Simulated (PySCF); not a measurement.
# C5H13NSi: a tour of settings

Which settings matter for C5H13NSi (`CCC[C@@H]1C[Si@H]1N`)?

The runs use PySCF 2.14.0, with density-fitted response routines of our own; the level of theory stands in each step. All values are computed, except where a source is named. Atoms are numbered from 0 throughout.

## Step 1: The molecule as given

20 atoms, charge 0, multiplicity 1; geometry from: GFN2-xTB.

Bonds of the start (Å): C0–C1 1.52, C1–C2 1.53, C2–C3 1.51, C3–C4 1.55, C4–Si5 1.88, Si5–N6 1.72, Si5–C3 1.89, C0–H7 1.09, C0–H8 1.09, C0–H9 1.09, C1–H10 1.09, C1–H11 1.09, C2–H12 1.10, C2–H13 1.09, C3–H14 1.09, C4–H15 1.08, C4–H16 1.08, Si5–H17 1.45, N6–H18 1.01, N6–H19 1.01.

## Step 2: TDDFT and polarisability: B3LYP/def2-SVPD

The job: settings as JSON, then the geometry in Å.

```
{"job": {"kind": "uv", "xc": "B3LYP", "basis": "def2-SVPD", "nstates": 6, "ntriplets": 2, "tda": false}, "charge": 0, "multiplicity": 1}
C     -3.021753     0.543193    -0.556890
C     -1.587453     0.091656    -0.803207
C     -0.862433    -0.247628     0.497126
C      0.568225    -0.671464     0.254902
C      1.509740    -0.678128     1.485521
Si     2.001724     0.555190     0.160416
N      3.470926     0.295159    -0.701382
H     -3.039355     1.432676     0.069431
H     -3.518614     0.774845    -1.496431
H     -3.586326    -0.238791    -0.052991
H     -1.589740    -0.786498    -1.453483
H     -1.035579     0.882405    -1.317634
H     -1.403586    -1.049718     1.010904
H     -0.872741     0.627575     1.151231
H      0.618609    -1.583987    -0.335428
H      2.074297    -1.586180     1.650163
H      1.057965    -0.332990     2.405196
H      1.763121     1.978048     0.298323
H      3.524287     0.605338    -1.658310
H      3.923538    -0.600024    -0.610496
```

With the program's defaults for keys left out, this is: TDDFT B3LYP/def2-SVPD, vertical, gas phase, core orbitals frozen in the response.

The run is started by

```console
$ OMP_NUM_THREADS=1 python probes_run.py task.json out
```

One launch serves the whole session: the jobs run in the order shown.

Output:

```text
coarse grid: 16176 points
cycle   1  E = -542.1631523413  dE =  5.558e-01  |g| = 6.499e-01  |ddm| = 6.672e+00
cycle   2  E = -542.0571339022  dE =  1.060e-01  |g| = 9.063e-01  |ddm| = 2.742e+00
cycle   3  E = -542.2746460630  dE = -2.175e-01  |g| = 6.382e-02  |ddm| = 1.599e+00
cycle   4  E = -542.2754363478  dE = -7.903e-04  |g| = 3.839e-02  |ddm| = 1.761e-01
cycle   5  E = -542.2758102853  dE = -3.739e-04  |g| = 9.118e-03  |ddm| = 6.768e-02
cycle   6  E = -542.2758278539  dE = -1.757e-05  |g| = 3.525e-03  |ddm| = 1.736e-02
cycle   7  E = -542.2758308479  dE = -2.994e-06  |g| = 4.903e-04  |ddm| = 6.091e-03
final grid: 148800 points
cycle   8  E = -542.3588368799  dE = -5.579e-05  |g| = 6.607e-03  |ddm| = 1.736e-01
cycle   9  E = -542.3588286717  dE =  8.208e-06  |g| = 8.682e-03  |ddm| = 2.423e-02
cycle  10  E = -542.3588482050  dE = -1.953e-05  |g| = 5.563e-04  |ddm| = 1.311e-02
cycle  11  E = -542.3588482804  dE = -7.537e-08  |g| = 2.221e-04  |ddm| = 1.349e-03
cycle  12  E = -542.3588482925  dE = -1.209e-08  |g| = 5.937e-05  |ddm| = 4.555e-04
cycle  13  E = -542.3588482933  dE = -8.047e-10  |g| = 2.154e-05  |ddm| = 1.409e-04
converged SCF energy = -542.3588482933

Static polarisability (au): isotropic 96.509, principal 82.166 92.980 114.380

Singlet excitations
state   eV       nm        f      main configurations
  1   5.1920    238.8   0.01745   H->L 0.96
  2   5.7142    217.0   0.02794   H->L+2 0.84, H->L+3 0.10
  3   5.8353    212.5   0.05416   H->L+1 0.90
  4   6.1269    202.4   0.02063   H->L+3 0.85, H->L+2 0.08
  5   6.5925    188.1   0.00946   H->L+4 0.68, H-1->L 0.19
  6   6.6721    185.8   0.03756   H-1->L 0.72, H->L+4 0.19

Triplet excitations (Tamm-Dancoff, eV): 4.7864 5.2249
```

Wall time 34 s (1 thread of Arm Neoverse V2, shared host); peak memory 0.93 GiB.

The orbitals next to the gap, with their largest atomic shares:

```
orbital     eV                        atoms
 HOMO−3  -8.95   C1 24 %, C2 16 %, H10 14 %
 HOMO−2  -8.14   N6 47 %, Si5 11 %, C3 10 %
 HOMO−1  -7.43    C4 31 %, C3 16 %, N6 14 %
   HOMO  -5.96   C3 27 %, Si5 22 %, C4 16 %
   LUMO   0.13  Si5 30 %, N6 16 %, H18 16 %
 LUMO+1   0.60  Si5 19 %, C4 11 %, H17 10 %
 LUMO+2   0.63   C0 12 %, Si5 11 %, C4 10 %
```

With each of the 6 states as a Gaussian band of 0.4 eV half-width at 1/e, the curve within the window shown has maxima at 213 nm (ε 3,800), 190 nm (ε 2,100) L/(mol cm). Beyond the last state computed it falls off for lack of states. The curve at chosen wavelengths:

nm, ε (L/mol/cm) and a bar:
```
      178       1033 ########
      182       1655 #############
      185       1983 ###############
      189       2139 #################
      193       2136 #################
      196       2206 #################
      200       2530 ####################
      204       3059 ########################
      207       3452 ###########################
      211       3771 ##############################
      215       3727 ##############################
      218       3466 ############################
      222       2930 #######################
      226       2340 ##################
      230       1825 ##############
      233       1518 ############
      237       1205 #########
      241        968 #######
      244        819 ######
      248        642 #####
      252        485 ###
      255        381 ##
      259        265 ##
      263        176 #
      266        125 
      270         77
```

Further results of this job:

```
           property  computed
  dipole moment (D)      1.33
polarisability (Å³)     14.30
 HOMO–LUMO gap (eV)      6.09
      −ε(HOMO) (eV)      5.96
```

## Step 3: Shielding tensors: KT3/pcSseg-1

The job, as its differences from that of step 2:

```diff
@@ -1,2 +1,2 @@
-{"job": {"kind": "uv", "xc": "B3LYP", "basis": "def2-SVPD", "nstates": 6, "ntriplets": 2, "tda": false}, "charge": 0, "multiplicity": 1}
+{"job": {"kind": "nmr", "xc": "KT3", "basis": "pcSseg-1", "pop": false}, "charge": 0, "multiplicity": 1}
 C     -3.021753     0.543193    -0.556890
```

With the program's defaults for keys left out, this is: GIAO KT3/pcSseg-1 NMR shielding, non-relativistic, gas phase.

Output:

```text
coarse grid: 16176 points
cycle   1  E = -548.7262033750  dE =  4.965e-01  |g| = 7.733e-01  |ddm| = 3.979e+00
cycle   2  E = -548.4279506446  dE =  2.983e-01  |g| = 1.283e+00  |ddm| = 2.393e+00
cycle   3  E = -548.8859723085  dE = -4.580e-01  |g| = 1.313e-01  |ddm| = 1.776e+00
cycle   4  E = -548.8899347212  dE = -3.962e-03  |g| = 7.025e-02  |ddm| = 2.589e-01
cycle   5  E = -548.8911898759  dE = -1.255e-03  |g| = 1.742e-02  |ddm| = 8.546e-02
cycle   6  E = -548.8912585585  dE = -6.868e-05  |g| = 5.957e-03  |ddm| = 2.360e-02
cycle   7  E = -548.8912672555  dE = -8.697e-06  |g| = 1.068e-03  |ddm| = 6.451e-03
final grid: 148800 points
cycle   8  E = -548.8977931789  dE = -2.423e-04  |g| = 1.180e-02  |ddm| = 5.218e-02
cycle   9  E = -548.8977712603  dE =  2.192e-05  |g| = 1.265e-02  |ddm| = 2.080e-02
cycle  10  E = -548.8978039151  dE = -3.265e-05  |g| = 4.300e-03  |ddm| = 1.870e-02
cycle  11  E = -548.8978090778  dE = -5.163e-06  |g| = 9.416e-04  |ddm| = 5.964e-03
cycle  12  E = -548.8978092930  dE = -2.152e-07  |g| = 1.790e-04  |ddm| = 1.138e-03
cycle  13  E = -548.8978092998  dE = -6.790e-09  |g| = 6.273e-05  |ddm| = 2.748e-04
cycle  14  E = -548.8978093009  dE = -1.111e-09  |g| = 1.130e-05  |ddm| = 9.151e-05
cycle  15  E = -548.8978093010  dE = -3.126e-11  |g| = 3.440e-06  |ddm| = 1.827e-05
converged SCF energy = -548.8978093010

GIAO shielding tensors (ppm)
atom      isotropic    diamagn.    paramagn.     s11        s22        s33       span
  0 C      166.807     245.259     -78.452    155.135    159.553    185.733     30.597
  1 C      152.594     248.741     -96.148    138.248    150.906    168.626     30.378
  2 C      144.027     249.133    -105.106    117.742    141.957    172.382     54.641
  3 C      161.031     256.595     -95.564    136.693    149.044    197.356     60.662
  4 C      178.136     256.336     -78.200    149.427    178.735    206.247     56.819
  5 Si     446.592     884.239    -437.647    324.921    366.793    648.061    323.140
  6 N      259.257     316.016     -56.760    218.703    256.715    302.352     83.649
  7 H       30.981      29.892       1.089     27.054     29.557     36.333      9.279
  8 H       30.534      27.467       3.067     26.126     27.905     37.571     11.446
  9 H       30.830      28.959       1.872     26.809     29.105     36.577      9.769
 10 H       30.300      33.077      -2.777     25.852     30.765     34.283      8.431
 11 H       30.356      34.067      -3.711     25.485     31.603     33.980      8.494
 12 H       29.898      33.333      -3.436     25.147     30.190     34.357      9.210
 13 H       31.266      35.232      -3.967     27.165     32.103     34.529      7.364
 14 H       30.586      35.918      -5.332     25.297     30.819     35.641     10.344
 15 H       30.669      32.089      -1.419     25.910     27.614     38.485     12.575
 16 H       31.439      32.937      -1.498     26.483     29.304     38.530     12.047
 17 H       27.836      31.558      -3.722     22.485     27.349     33.673     11.188
 18 H       31.693      31.250       0.443     24.099     28.656     42.324     18.225
 19 H       31.862      30.486       1.376     23.515     28.665     43.406     19.892
```

It took 32 s on 1 thread of Arm Neoverse V2, shared host; peak memory 0.84 GiB.

Shifts follow as δ = σ(reference) − σ, with reference shieldings (ppm) from runs at the same level and on the same kind of geometry: 1H TMS 31.76, 13C TMS 184.7, 29Si TMS 361.7, 15N NH3 264.4. The references are single molecules in the gas phase, so shifts against H2O, NH3, PH3, H3PO4 or CFCl3 are not on the usual liquid scales and can be off by tens of ppm. Atoms listed in one row are averaged.

```
     atoms                                                   environment  σ (ppm)  δ (ppm)
        C2                                                       sp3 CH2    144.0     40.7
        C1                                                       sp3 CH2    152.6     32.1
        C3                                    three-membered-ring carbon    161.0     23.7
        C0                                                 methyl carbon    166.8     17.9
        C4                                    three-membered-ring carbon    178.1      6.6
       H17  hydrogen on a silicon bonded to 2 C, N, in a 3-membered ring    27.84     3.92
       H12                                        hydrogen on an sp3 CH2    29.90     1.86
       H10                                        hydrogen on an sp3 CH2    30.30     1.46
       H11                                        hydrogen on an sp3 CH2    30.36     1.40
       H14                      hydrogen on a three-membered-ring carbon    30.59     1.17
       H15                      hydrogen on a three-membered-ring carbon    30.67     1.09
H7, H8, H9                                   hydrogen on a methyl carbon    30.78     0.98
       H13                                        hydrogen on an sp3 CH2    31.27     0.49
       H16                      hydrogen on a three-membered-ring carbon    31.44     0.32
  H18, H19                           hydrogen on a nitrogen bonded to Si    31.78    -0.02
       Si5             silicon bonded to 2 C, N, H, in a 3-membered ring    446.6    -84.9
        N6                                    nitrogen bonded to Si, 2 H    259.3      5.1
```

Ring of atoms C3, C4, Si5: NICS(0) -21.3, NICS(1) -6.2, NICS(1)zz -11.2 ppm (means of both faces).

In rings of three or four atoms NICS is ruled by the nearby σ bonds, so it says little on aromaticity.

(Continued in part 2 of 2.)
